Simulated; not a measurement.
# MoPd: a trial structure relaxed

Aim: relax a trial structure of MoPd and see where it ends.

Computed with an electronic-structure code (DFT PBE, scalar-relativistic, plane waves, PAW, unless a step's input says otherwise).

### Step 1. Starting point

It takes space group Fm-3m (No. 225, cubic). Conventional cell: a = 4.878 Å, b = 4.878 Å, c = 4.878 Å, α = 90.00°, β = 90.00°, γ = 90.00°. Mo (site symmetry m-3m) has 6 Pd at 2.44 Å as nearest neighbours. Pd (site symmetry m-3m) has 6 Mo at 2.44 Å as nearest neighbours.

Structure file:

```
Mo Pd
1.0
     0.00000    2.43878    2.43878
     2.43878    0.00000    2.43878
     2.43878    2.43878    0.00000
Mo Pd
1 1
Direct
  0.00000 0.00000 0.00000
  0.50000 0.50000 0.50000
```

Recipe of the guess: species swapped into a database cell of CeS (Fm-3m, No. 225), with Mo on the Ce sites and Pd on the S sites. Lengths come from tabulated atomic sizes and are only a guess.

### Step 2. The guess as it stands, on a coarse mesh

File input.yaml:

```yaml
crystal:
  lattice:
    - [0.0, 2.4387844, 2.4387844]
    - [2.4387844, 0.0, 2.4387844]
    - [2.4387844, 2.4387844, 0.0]
  atoms:
    - { symbol: Mo, position: [0.0, 0.0, 0.0] }
    - { symbol: Pd, position: [0.5, 0.5, 0.5] }
basis:
  ecutwfc: 420
kpoints:
  mp_grid: { grid: [6, 6, 6] }
hamiltonian:
  xc: pbe
scf:
  occupations: { method: gaussian, width: 0.1 }
  lower_state_search: "off"
output:
  forces: true
  stress: true
  eigenvalues: true
```

On the command line:

```bash
> dft run input.yaml --threads 1 --pin off --max-ram 2560MiB --backend cpu --events-out ev --progress --plain --runs-dir out
```

Log, cut to the lines that bear on the results:

```text
[...]
SCF converged after 6 iterations
Free energy (F): -11925.778097 eV
[...]
E sigma→0 (E₀):  -11925.772332 eV
Entropy (-TS):   -0.011529 eV (-5.765 meV/atom)
Fermi energy:    22.477513 eV
[...]
--- Forces (eV/Å), atoms counted from 1 ---
  atom   1  Mo    -0.00000000     0.00000000    -0.00000000
  atom   2  Pd     0.00000000    -0.00000000    -0.00000000
[...]
--- Stress (GPa, compression-positive) ---
       53.884253       0.000000       0.000000
        0.000000      53.884253       0.000000
       -0.000000      -0.000000      53.884253
  P = ⅓ Tr σ = 53.8843 GPa (538.843 kbar)
--- Band table (eV; the first three rows and the last of 16) ---
  k-point 0: bands = ["-63.5702", "-38.9171", "-29.3373", "-29.3373", "-29.3373", "-12.9677", "-12.9677", "-12.9677", "14.4176", "15.5694", "15.5694", "16.1806", "16.1806", "16.1806", "24.0189", "24.0189", "24.0189", "26.4384", "26.4384", "30.6795"]
[...]
```

Wall time 0.47 s (1 thread of Intel Xeon 6975P-C (Granite Rapids), shared host); peak memory 0.34 GiB.

The probe gives pressure 53.9 GPa, largest force 0.00 eV/Å, gap on this mesh none (metal). A guess like this is first relaxed loosely on the coarse mesh.

### Step 3. A loose first relaxation

input.yaml, as its differences from that of step 2:

```diff
@@ -21 +21,6 @@
   eigenvalues: true
+relax:
+  adjacent_minimum: "off"
+  f_tol: 0.04
+  max_steps: 70
+  cell: { stress_tol: 0.4 }
```

On the command line:

```bash
> dft run input.yaml --threads 1 --pin off --max-ram 2560MiB --backend cpu --events-out ev --progress --plain --runs-dir out
```

Log:

```text
Warning: RAYON_NUM_THREADS=1 ignored (pool sized by the plan → 1); use --threads N
Engine: dft, x86_64-unknown-linux-gnu
Pseudopotentials: kind: paw
Pseudopotential: Mo, paw, valence charge 14, recommended cutoff 420 eV (normal), Mo.paw
Pseudopotential: Pd, paw, valence charge 18, recommended cutoff 420 eV (normal), Pd.paw
Functional definition: PBE
  parameter kappa = 0.804
  parameter beta = 0.06672455060314922
  exchange = pbe_x(kappa = kappa, mu = beta*pi^2/3)
  correlation = pbe_c(beta = beta)
Crystal: 2 atoms, lattice volume = 29.010 Å³
Basis set: ecut = 420 eV, 537 PW (Γ), exchange–correlation on 48×48×48 points (8 copies of the dense FFT grid, shifted against one another)
Bands: 20, of which v1, the nominal top of the filled ones, is band 16 counted from 1 (15 counted from 0)
Symmetry: 48 space group operations
Space group: Fm-3m (ITA 225), of the structure as read, at distance tolerance 3.1e-5 Å
k-points: 16 of 216
Non-local potential: Mo, projectors of the file, l = 0: 3, l = 1: 2, l = 2: 2, l = 3: 1
Non-local potential: Pd, projectors of the file, l = 0: 2, l = 1: 2, l = 2: 2, l = 3: 1
PAW form: soft (Blöchl's): semilocal exchange-correlation on the pseudo side does not see the compensation charge
PAW one-centre angular grid: Mo, 590 points (default); XC on 64 Gauss nodes
PAW one-centre angular grid: Pd, 590 points (default); XC on 64 Gauss nodes
Initial density: superposition of atomic densities (neutral atoms: chi_scale 0, normalization atom), corrected by the library's trained network
Initial wavefunctions: pseudopotential atomic-orbital guess
Functional: x = pbe(κ = 0.804, μ = 0.2195149727645171), c = pbe(β = 0.06672455060314922)
SCF iter   1: F=—  HF=-11925.800661 eV  |F-HF|=—  |Δ(HF+E_count)|=         —  Δρ=1.97e-2  dr2=1.29e-1  ethr=1.77e-3  ⟨swp⟩=4.9  Hψ=1448  notcnv=0
preconditioner: auto → none  [insulator: Δε(μ)=0.185 eV  Ē_g=6.641 eV  σ=0.100 eV  W_gap=0.70  n_scr=14 (ndim 8)  ℏωp=27.6 eV  f_vac=0.000  D(μ)=1.84/eV (n_scr^D=14)  ε∞_Penn≈18.2]
SCF iter   2: F=—  HF=-11925.780199 eV  |F-HF|=—  |Δ(HF+E_count)|=   2.05e-2  Δρ=7.52e-3  dr2=1.26e-2  ethr=4.02e-4  ⟨swp⟩=1.9  Hψ=484  notcnv=0
SCF iter   3: F=—  HF=-11925.778113 eV  |F-HF|=—  |Δ(HF+E_count)|=   2.09e-3  Δρ=1.37e-3  dr2=2.01e-4  ethr=3.93e-5  ⟨swp⟩=1.8  Hψ=345  notcnv=0
SCF iter   4: F=—  HF=-11925.778100 eV  |F-HF|=—  |Δ(HF+E_count)|=   1.23e-5  Δρ=2.82e-4  dr2=1.74e-5  ethr=6.28e-7  ⟨swp⟩=2.2  Hψ=450  notcnv=0
SCF iter   5: F=—  HF=-11925.778097 eV  |F-HF|=—  |Δ(HF+E_count)|=   3.51e-6  Δρ=4.44e-5  dr2=1.83e-7  ethr=5.43e-8  ⟨swp⟩=2.5  Hψ=541  notcnv=0
SCF iter   6: F=-11925.778097 eV  HF=-11925.778097 eV  |F-HF|=7.84e-10  |Δ(HF+E_count)|=   7.75e-8  Δρ=4.85e-6  dr2=3.86e-9  ethr=3.13e-10  ⟨swp⟩=5.6  Hψ=1279  notcnv=0
SCF 1 converged in 6 iterations: F = -11925.778097 eV  dr2 = 3.86e-9
relax step   1: F+E_penalty+E_count = -11925.77809706 eV  Δ(F+E_penalty+E_count) = +0.000e0 eV  max|allowed force component| = 3.392e-29 eV/Å  Δτ_max = 0.0000 Å  P = +53.884 GPa  Ω = 29.010 Å³  (6 SCF iters, dr2 threshold 1.00e-7 eV, accepted)
Crystal: 2 atoms, lattice volume = 33.463 Å³
Basis set: ecut = 420 eV, 645 PW (Γ), exchange–correlation on 48×48×48 points (8 copies of the dense FFT grid, shifted against one another)
Initial density: handed on by an earlier stage of this run
Initial wavefunctions: those handed on with the density
iter 1 solved again at ethr=1.30e-3 eV; its pass at ethr=3.10e-3 eV (dr2=4.15e-1 eV) is discarded
SCF iter   1: F=—  HF=-11926.671029 eV  |F-HF|=—  |Δ(HF+E_count)|=         —  Δρ=2.67e-2  dr2=4.16e-1  ethr=1.30e-3  ⟨swp⟩=1.0  Hψ=1713  notcnv=0
preconditioner: auto → Kerker (q_TF=auto, 2.708 Å⁻¹)  [metal: Δε(μ)=0.073 eV  Ē_g=5.728 eV  σ=0.100 eV  W_gap=0.35  n_scr=14 (ndim 8)  ℏωp=25.7 eV  f_vac=0.000  D(μ)=2.48/eV (n_scr^D=26)]
SCF iter   2: F=—  HF=-11926.621241 eV  |F-HF|=—  |Δ(HF+E_count)|=   4.98e-2  Δρ=1.31e-2  dr2=9.80e-2  ethr=1.30e-3  ⟨swp⟩=1.7  Hψ=350  notcnv=0
SCF iter   3: F=—  HF=-11926.605599 eV  |F-HF|=—  |Δ(HF+E_count)|=   1.56e-2  Δρ=2.20e-3  dr2=1.40e-3  ethr=3.06e-4  ⟨swp⟩=1.6  Hψ=380  notcnv=0
SCF iter   4: F=—  HF=-11926.605488 eV  |F-HF|=—  |Δ(HF+E_count)|=   1.11e-4  Δρ=6.51e-4  dr2=1.30e-4  ethr=4.37e-6  ⟨swp⟩=2.1  Hψ=567  notcnv=0
SCF iter   5: F=—  HF=-11926.605480 eV  |F-HF|=—  |Δ(HF+E_count)|=   7.55e-6  Δρ=1.59e-4  dr2=8.72e-6  ethr=4.06e-7  ⟨swp⟩=2.1  Hψ=551  notcnv=0
SCF iter   6: F=—  HF=-11926.605481 eV  |F-HF|=—  |Δ(HF+E_count)|=   6.45e-7  Δρ=4.71e-5  dr2=1.09e-6  ethr=2.73e-8  ⟨swp⟩=2.2  Hψ=412  notcnv=0
SCF iter   7: F=-11926.605481 eV  HF=-11926.605481 eV  |F-HF|=1.48e-8  |Δ(HF+E_count)|=   1.65e-8  Δρ=8.52e-6  dr2=2.35e-8  ethr=6.25e-10  ⟨swp⟩=4.9  Hψ=1166  notcnv=0
SCF 2 converged in 7 iterations: F = -11926.605481 eV  dr2 = 2.35e-8
relax step   2: F+E_penalty+E_count = -11926.60548095 eV  Δ(F+E_penalty+E_count) = -8.274e-1 eV  max|allowed force component| = 1.985e-29 eV/Å  Δτ_max = 0.0000 Å  P = +10.920 GPa  Ω = 33.463 Å³  energy of the carried Pulay correction = -2.352e-3 eV  (7 SCF iters, dr2 threshold 2.00e-7 eV, accepted)
Crystal: 2 atoms, lattice volume = 34.819 Å³
Basis set: ecut = 420 eV, 701 PW (Γ), exchange–correlation on 48×48×48 points (8 copies of the dense FFT grid, shifted against one another)
iter 1 solved again at ethr=9.45e-5 eV; its pass at ethr=3.10e-3 eV (dr2=3.03e-2 eV) is discarded
SCF iter   1: F=—  HF=-11926.666146 eV  |F-HF|=—  |Δ(HF+E_count)|=         —  Δρ=7.11e-3  dr2=3.03e-2  ethr=9.45e-5  ⟨swp⟩=1.0  Hψ=1701  notcnv=0
preconditioner: auto → Kerker (q_TF=auto, 2.690 Å⁻¹)  [metal: Δε(μ)=0.081 eV  Ē_g=5.319 eV  σ=0.100 eV  W_gap=0.41  n_scr=14 (ndim 8)  ℏωp=25.2 eV  f_vac=0.000  D(μ)=3.14/eV (n_scr^D=50)]
SCF iter   2: F=—  HF=-11926.662773 eV  |F-HF|=—  |Δ(HF+E_count)|=   3.37e-3  Δρ=3.41e-3  dr2=6.83e-3  ethr=9.45e-5  ⟨swp⟩=1.0  Hψ=320  notcnv=0
SCF iter   3: F=—  HF=-11926.661736 eV  |F-HF|=—  |Δ(HF+E_count)|=   1.04e-3  Δρ=6.28e-4  dr2=1.54e-4  ethr=2.13e-5  ⟨swp⟩=1.3  Hψ=327  notcnv=0
SCF iter   4: F=—  HF=-11926.661717 eV  |F-HF|=—  |Δ(HF+E_count)|=   1.83e-5  Δρ=1.91e-4  dr2=1.33e-5  ethr=4.80e-7  ⟨swp⟩=2.0  Hψ=414  notcnv=0
SCF iter   5: F=—  HF=-11926.661717 eV  |F-HF|=—  |Δ(HF+E_count)|=   5.65e-7  Δρ=4.32e-5  dr2=7.01e-7  ethr=4.15e-8  ⟨swp⟩=2.1  Hψ=418  notcnv=0
SCF iter   6: F=-11926.661717 eV  HF=-11926.661717 eV  |F-HF|=3.12e-8  |Δ(HF+E_count)|=   5.39e-8  Δρ=1.15e-5  dr2=6.16e-8  ethr=6.25e-10  ⟨swp⟩=4.2  Hψ=1059  notcnv=0
SCF 3 converged in 6 iterations: F = -11926.661717 eV  dr2 = 6.16e-8
relax step   3: F+E_penalty+E_count = -11926.66171666 eV  Δ(F+E_penalty+E_count) = -5.624e-2 eV  max|allowed force component| = 2.985e-29 eV/Å  Δτ_max = 0.0000 Å  P = +2.800 GPa  Ω = 34.819 Å³  energy of the carried Pulay correction = -3.003e-3 eV  (6 SCF iters, dr2 threshold 2.00e-7 eV, accepted)
Crystal: 2 atoms, lattice volume = 35.387 Å³
iter 1 solved again at ethr=1.48e-5 eV; its pass at ethr=3.10e-3 eV (dr2=4.73e-3 eV) is discarded
SCF iter   1: F=—  HF=-11926.666818 eV  |F-HF|=—  |Δ(HF+E_count)|=         —  Δρ=2.85e-3  dr2=4.91e-3  ethr=1.48e-5  ⟨swp⟩=1.0  Hψ=1607  notcnv=0
preconditioner: auto → Kerker (q_TF=auto, 2.683 Å⁻¹)  [metal: Δε(μ)=0.078 eV  Ē_g=5.189 eV  σ=0.100 eV  W_gap=0.40  n_scr=14 (ndim 8)  ℏωp=25.0 eV  f_vac=0.000  D(μ)=3.40/eV (n_scr^D=50)]
SCF iter   2: F=—  HF=-11926.666279 eV  |F-HF|=—  |Δ(HF+E_count)|=   5.39e-4  Δρ=1.36e-3  dr2=1.10e-3  ethr=1.48e-5  ⟨swp⟩=1.0  Hψ=320  notcnv=0
SCF iter   3: F=—  HF=-11926.666114 eV  |F-HF|=—  |Δ(HF+E_count)|=   1.66e-4  Δρ=2.56e-4  dr2=2.66e-5  ethr=3.45e-6  ⟨swp⟩=1.3  Hψ=327  notcnv=0
SCF iter   4: F=—  HF=-11926.666103 eV  |F-HF|=—  |Δ(HF+E_count)|=   1.01e-5  Δρ=7.52e-5  dr2=2.13e-6  ethr=8.31e-8  ⟨swp⟩=2.1  Hψ=415  notcnv=0
iter 5 did not close the SCF: its close was put off for the readings that it lacked (scf_convergence_deferred on its scf_iter line)
SCF iter   5: F=-11926.666103 eV  HF=-11926.666103 eV  |F-HF|=1.58e-8  |Δ(HF+E_count)|=   5.51e-8  Δρ=1.64e-5  dr2=1.02e-7  ethr=6.66e-9  ⟨swp⟩=1.9  Hψ=377  notcnv=0
SCF iter   6: F=-11926.666103 eV  HF=-11926.666103 eV  |F-HF|=3.43e-9  |Δ(HF+E_count)|=   1.06e-8  Δρ=4.14e-6  dr2=7.77e-9  ethr=3.18e-10  ⟨swp⟩=2.3  Hψ=1055  notcnv=0
SCF 4 converged in 6 iterations: F = -11926.666103 eV  dr2 = 7.77e-9
relax step   4: F+E_penalty+E_count = -11926.66610341 eV  Δ(F+E_penalty+E_count) = -4.387e-3 eV  max|allowed force component| = 1.862e-28 eV/Å  Δτ_max = 0.0000 Å  P = -0.132 GPa  Ω = 35.387 Å³  energy of the carried Pulay correction = -3.268e-3 eV  (6 SCF iters, dr2 threshold 2.00e-7 eV, accepted)
Basis set: ecut = 420 eV, 701 PW (Γ), exchange–correlation on 50×50×50 points (8 copies of the dense FFT grid, shifted against one another)
Initial wavefunctions: pseudopotential atomic-orbital guess (no wavefunctions were taken with the density)
iter 1 solved again at ethr=4.36e-8 eV; its pass at ethr=3.10e-3 eV (dr2=1.39e-5 eV) is discarded
SCF iter   1: F=—  HF=-11926.669992 eV  |F-HF|=—  |Δ(HF+E_count)|=         —  Δρ=6.09e-4  dr2=9.86e-6  ethr=4.36e-8  ⟨swp⟩=2.9  Hψ=2174  notcnv=0
preconditioner: auto → Kerker (q_TF=auto, 2.683 Å⁻¹)  [metal: Δε(μ)=0.081 eV  Ē_g=5.171 eV  σ=0.100 eV  W_gap=0.41  n_scr=14 (ndim 8)  ℏωp=25.0 eV  f_vac=0.000  D(μ)=3.52/eV (n_scr^D=58)]
SCF iter   2: F=—  HF=-11926.670171 eV  |F-HF|=—  |Δ(HF+E_count)|=   1.79e-4  Δρ=3.08e-4  dr2=2.13e-6  ethr=3.08e-8  ⟨swp⟩=2.6  Hψ=527  notcnv=0
SCF iter   3: F=—  HF=-11926.670236 eV  |F-HF|=—  |Δ(HF+E_count)|=   6.47e-5  Δρ=5.03e-5  dr2=1.25e-7  ethr=6.66e-9  ⟨swp⟩=2.1  Hψ=556  notcnv=0
SCF iter   4: F=—  HF=-11926.670237 eV  |F-HF|=—  |Δ(HF+E_count)|=   1.24e-6  Δρ=4.23e-6  dr2=2.64e-9  ethr=3.89e-10  ⟨swp⟩=2.5  Hψ=510  notcnv=0
iter 5 did not close the SCF: its close was put off for the readings that it lacked (scf_convergence_deferred on its scf_iter line)
SCF iter   5: F=-11926.670237 eV  HF=-11926.670237 eV  |F-HF|=3.64e-11  |Δ(HF+E_count)|=   5.66e-9  Δρ=6.14e-7  dr2=1.39e-10  ethr=8.24e-12  ⟨swp⟩=2.4  Hψ=513  notcnv=0
SCF iter   6: F=-11926.670237 eV  HF=-11926.670237 eV  |F-HF|=0.00e0  |Δ(HF+E_count)|=  3.64e-11  Δρ=9.90e-8  dr2=2.15e-12  ethr=1.00e-12  ⟨swp⟩=2.1  Hψ=953  notcnv=0
SCF 5 converged in 6 iterations: F = -11926.670237 eV  dr2 = 2.15e-12
relax step   5: F+E_penalty+E_count = -11926.67023732 eV  Δ(F+E_penalty+E_count) = -4.134e-3 eV  max|allowed force component| = 1.520e-28 eV/Å  Δτ_max = 0.0000 Å  P = +0.079 GPa  Ω = 35.387 Å³  stress off target by 7.87e-2 GPa  SCF on the basis re-selected at this cell (its energy is not comparable with the rows above)  (6 SCF iters)
basis re-selected at this cell: Δ(F+E_penalty+E_count) = -4.134e-3 eV, ΔP = +0.210 GPa vs the last step (what re-selecting the basis moved, of the pressure what is left beyond the Pulay correction that the steps carried, after the strain that the cell walked since its last selection, with what the two solves' SCF thresholds leave and, on support functions, any second-order correction that the steps lacked; it is no measure of the basis error at this ecutwfc). The dense FFT grid was sized anew with the basis: this SCF ran on 25×25×25 points, the steps before it on 24×24×24, so part of this shift can come from that change (see relax.cell in the input reference). This SCF's stress stands 7.87e-2 GPa from its target on what of the cell is left free (relax.cell.stress_tol is 4.00e-1 GPa) and its largest allowed force component is 1.52e-28 eV/Å (relax.f_tol is 4.00e-2 eV/Å): within both
SCF converged after 6 iterations
Free energy (F): -11926.670237 eV
Harris-Foulkes:  -11926.670237 eV  (|F-HF|=0.00e0)
Internal energy: -11926.652640 eV  (E = F + TS)
E sigma→0 (E₀):  -11926.661439 eV
Entropy (-TS):   -0.017597 eV (-8.798 meV/atom)
Fermi energy:    17.522479 eV
--- Per-component energies (eV) ---
  E_band       = -304.583072
  E_kinetic    = 952.552532
  E_local      = -3063.643539  (includes V_loc(G=0)·N_el)
  E_nonlocal   = 358.983978
  E_hartree    = 1179.732258
  E_xc         = -350.729059
  E_vxc        = -438.674353  (∫ρ·V_xc dr)
  E_paw        = -6951.080301  (= ΣΔE_a)
  E_vpaw       = -473.266471  (= ΣTr[D̂ρ^β])
  E_aug_tail   = 0.000240  (compensation charges beyond the density's cutoff)
  E_ewald      = -4052.468750
  E_smearing   = -0.017597  (= −TS)
  E_closure    = 0.000000  (closes the sum)
  Σ components = -11926.670237   (vs F -11926.670237, Δ=0.00e0)
--- Forces (eV/Å), atoms counted from 1 ---
  atom   1  Mo    -0.00000000     0.00000000     0.00000000
  atom   2  Pd     0.00000000    -0.00000000    -0.00000000
  max |Σ_I F_I| component: 2.68e-28 eV/Å
--- Stress (GPa, compression-positive) ---
        0.078748       0.000000       0.000000
        0.000000       0.078748       0.000000
        0.000000       0.000000       0.078748
  P = ⅓ Tr σ = 0.0787 GPa (0.787 kbar)
--- Band table (eV; the first three rows and the last of 16) ---
  k-point 0: bands = ["-67.7681", "-43.9575", "-33.4913", "-33.4913", "-33.4913", "-17.9678", "-17.9678", "-17.9678", "10.6006", "12.1344", "12.1344", "12.7065", "12.7065", "12.7065", "18.5924", "18.5924", "18.5924", "20.3521", "20.3521", "26.2731"]
  k-point 1: bands = ["-67.7679", "-43.9570", "-33.4921", "-33.4915", "-33.4915", "-17.9921", "-17.9755", "-17.9755", "11.1808", "12.4318", "12.4318", "12.7544", "12.9871", "12.9871", "18.1309", "18.3111", "18.3111", "19.4464", "19.4464", "25.8110"]
  k-point 2: bands = ["-67.7675", "-43.9559", "-33.4937", "-33.4919", "-33.4919", "-18.0405", "-17.9907", "-17.9907", "12.5735", "13.0533", "13.2129", "13.2129", "13.7155", "13.7155", "17.1386", "17.1386", "17.2512", "18.2179", "18.2179", "22.0200"]
  k-point 15: bands = ["-67.7671", "-43.9511", "-33.5047", "-33.5002", "-33.4938", "-18.0266", "-18.0111", "-18.0061", "12.2628", "12.8282", "13.2345", "13.7140", "14.2895", "14.6822", "17.0421", "17.7154", "17.9169", "18.1996", "19.7201", "21.5700"]
--- Relaxed structure (4 steps of the walk, 4 accepted, 1 SCFs on fresh bases) ---
  F+E_penalty+E_count = -11926.67023732 eV   max|allowed force component| = 1.520e-28 eV/Å   (the final SCF, on the basis selected at the relaxed cell)
  cell:  # Å, volume = 35.3867 Å³
    - [-2.010283496083544e-33, 2.6057728796392654, 2.6057728796392654]
    - [2.6057728796392654, -2.3203846559376378e-33, 2.6057728796392654]
    - [2.6057728796392654, 2.6057728796392654, -1.018676330639048e-33]
  atoms:
    - { symbol: Mo, position: [-1.6452270445904449e-35, 1.8920111012793257e-35, 2.3855792146560402e-35] }
    - { symbol: Pd, position: [0.49999999999999994, 0.49999999999999994, 0.49999999999999994] }
```

Wall time 2.4 s (1 thread of Intel Xeon 6975P-C (Granite Rapids), shared host); peak memory 0.35 GiB.

The steps of the relaxation:

| step | E - E(step 1) (eV/cell) | largest force component (eV/Å) | pressure (GPa) | volume (Å³) |
| --- | --- | --- | --- | --- |
| 1 | 0.0000 | 0.0000 | 53.88 | 29.01 |
| 2 | -0.8274 | 0.0000 | 10.92 | 33.46 |
| 3 | -0.8836 | 0.0000 | 2.80 | 34.82 |
| 4 | -0.8880 | 0.0000 | -0.13 | 35.39 |
| 5 | -0.8921 | 0.0000 | 0.08 | 35.39 |

Step 1 is the start. Step 5 repeats the geometry before it on a plane-wave basis chosen anew for that cell, so its energy need not be comparable with the rows above.

Lengths and angles in the start's conventional setting:

|  | before | after | change |
| --- | --- | --- | --- |
| a (Å) | 4.878 | 5.212 | +6.8 % |
| b (Å) | 4.878 | 5.212 | +6.8 % |
| c (Å) | 4.878 | 5.212 | +6.8 % |
| volume (Å³/atom) | 14.51 | 17.69 | +22.0 % |
| shortest distance (Å) | 2.439 | 2.606 | +6.8 % |
| space group (0.01 Å) | Fm-3m | Fm-3m | same |

Forces and stress were held to the start's 48 operations: a distortion of lower symmetry was not tested.

### Step 4. Spin check on a coarse mesh

File input.yaml:

```yaml
crystal:
  lattice:
    - [0.0, 2.6057728796, 2.6057728796]
    - [2.6057728796, 0.0, 2.6057728796]
    - [2.6057728796, 2.6057728796, 0.0]
  atoms:
    - { symbol: Mo, position: [0.0, 0.0, 0.0], spin: 1.0 }
    - { symbol: Pd, position: [0.5, 0.5, 0.5], spin: 1.0 }
basis:
  ecutwfc: 420
kpoints:
  mp_grid: { grid: [6, 6, 6] }
hamiltonian:
  xc: pbe
scf:
  occupations: { method: gaussian, width: 0.1 }
  lower_state_search: "off"
output:
  forces: true
  stress: true
  eigenvalues: true
  populations: true
magnetization:
  spin_polarized: true
```

On the command line:

```bash
> dft run input.yaml --threads 1 --pin off --max-ram 2560MiB --backend cpu --events-out ev --progress --plain --runs-dir out
```

Log, cut to the lines that bear on the results:

```text
[...]
SCF converged after 24 iterations
Magnetization: 0.0000 μB (16.0000 up, 16.0000 down)
Absolute magnetization: 0.0000 μB (∫|ρ↑−ρ↓|, with the PAW one-centre terms)
Spin contamination: 0.0000 ħ² per cell (⟨S²⟩ above its minimum at these occupations)
Per-site moments (μB) at R_I (Å): [(2.1499707446105642e-5, 1.0748813128349999), (3.0295191383424158e-6, 1.0748813128349999)]
Free energy (F): -11926.670237 eV
[...]
E sigma→0 (E₀):  -11926.661439 eV
Entropy (-TS):   -0.017597 eV (-8.798 meV/atom)
Fermi energy:    17.522480 eV
[...]
--- Forces (eV/Å), atoms counted from 1 ---
  atom   1  Mo    -0.00000000    -0.00000000    -0.00000000
  atom   2  Pd     0.00000000     0.00000000    -0.00000000
[...]
--- Stress (GPa, compression-positive) ---
        0.078738      -0.000000      -0.000000
        0.000000       0.078738       0.000000
        0.000000      -0.000000       0.078738
  P = ⅓ Tr σ = 0.0787 GPa (0.787 kbar)
--- Band table (eV; the first three rows and the last of 32) ---
  k-point 0 ↑: bands = ["-67.7681", "-43.9575", "-33.4913", "-33.4913", "-33.4913", "-17.9678", "-17.9678", "-17.9678", "10.6006", "12.1344", "12.1344", "12.7065", "12.7065", "12.7065", "18.5923", "18.5923", "18.5923", "20.3521", "20.3521", "26.2731", "28.1605"]
[...]
--- Löwdin populations: 2 sites ---
  site symbol       q [e]    m [muB]
     0     Mo     14.5219     0.0000
     1     Pd     17.0294     0.0000
  spilling = 0.014024 (of n_electrons = 32.000000)
```

Run time: 1.8 s. Hardware: 1 thread of Intel Xeon 6975P-C (Granite Rapids), shared host; peak memory 0.32 GiB.

Per atom:

```csv
atom,Löwdin electrons
Mo1,14.52
Pd2,17.03
```

The Löwdin counts miss 0.45 of the 32 electrons, which the atomic orbitals do not span, so they are no charges.

The same cell is solved with trial moments on Mo and Pd. The largest site moment that stays is 0.00 μB and the cell's total 0.00 μB. The workflow keeps spin only above 0.25 μB on a site, so the next run goes without spin.

[end of part 1 of 2]
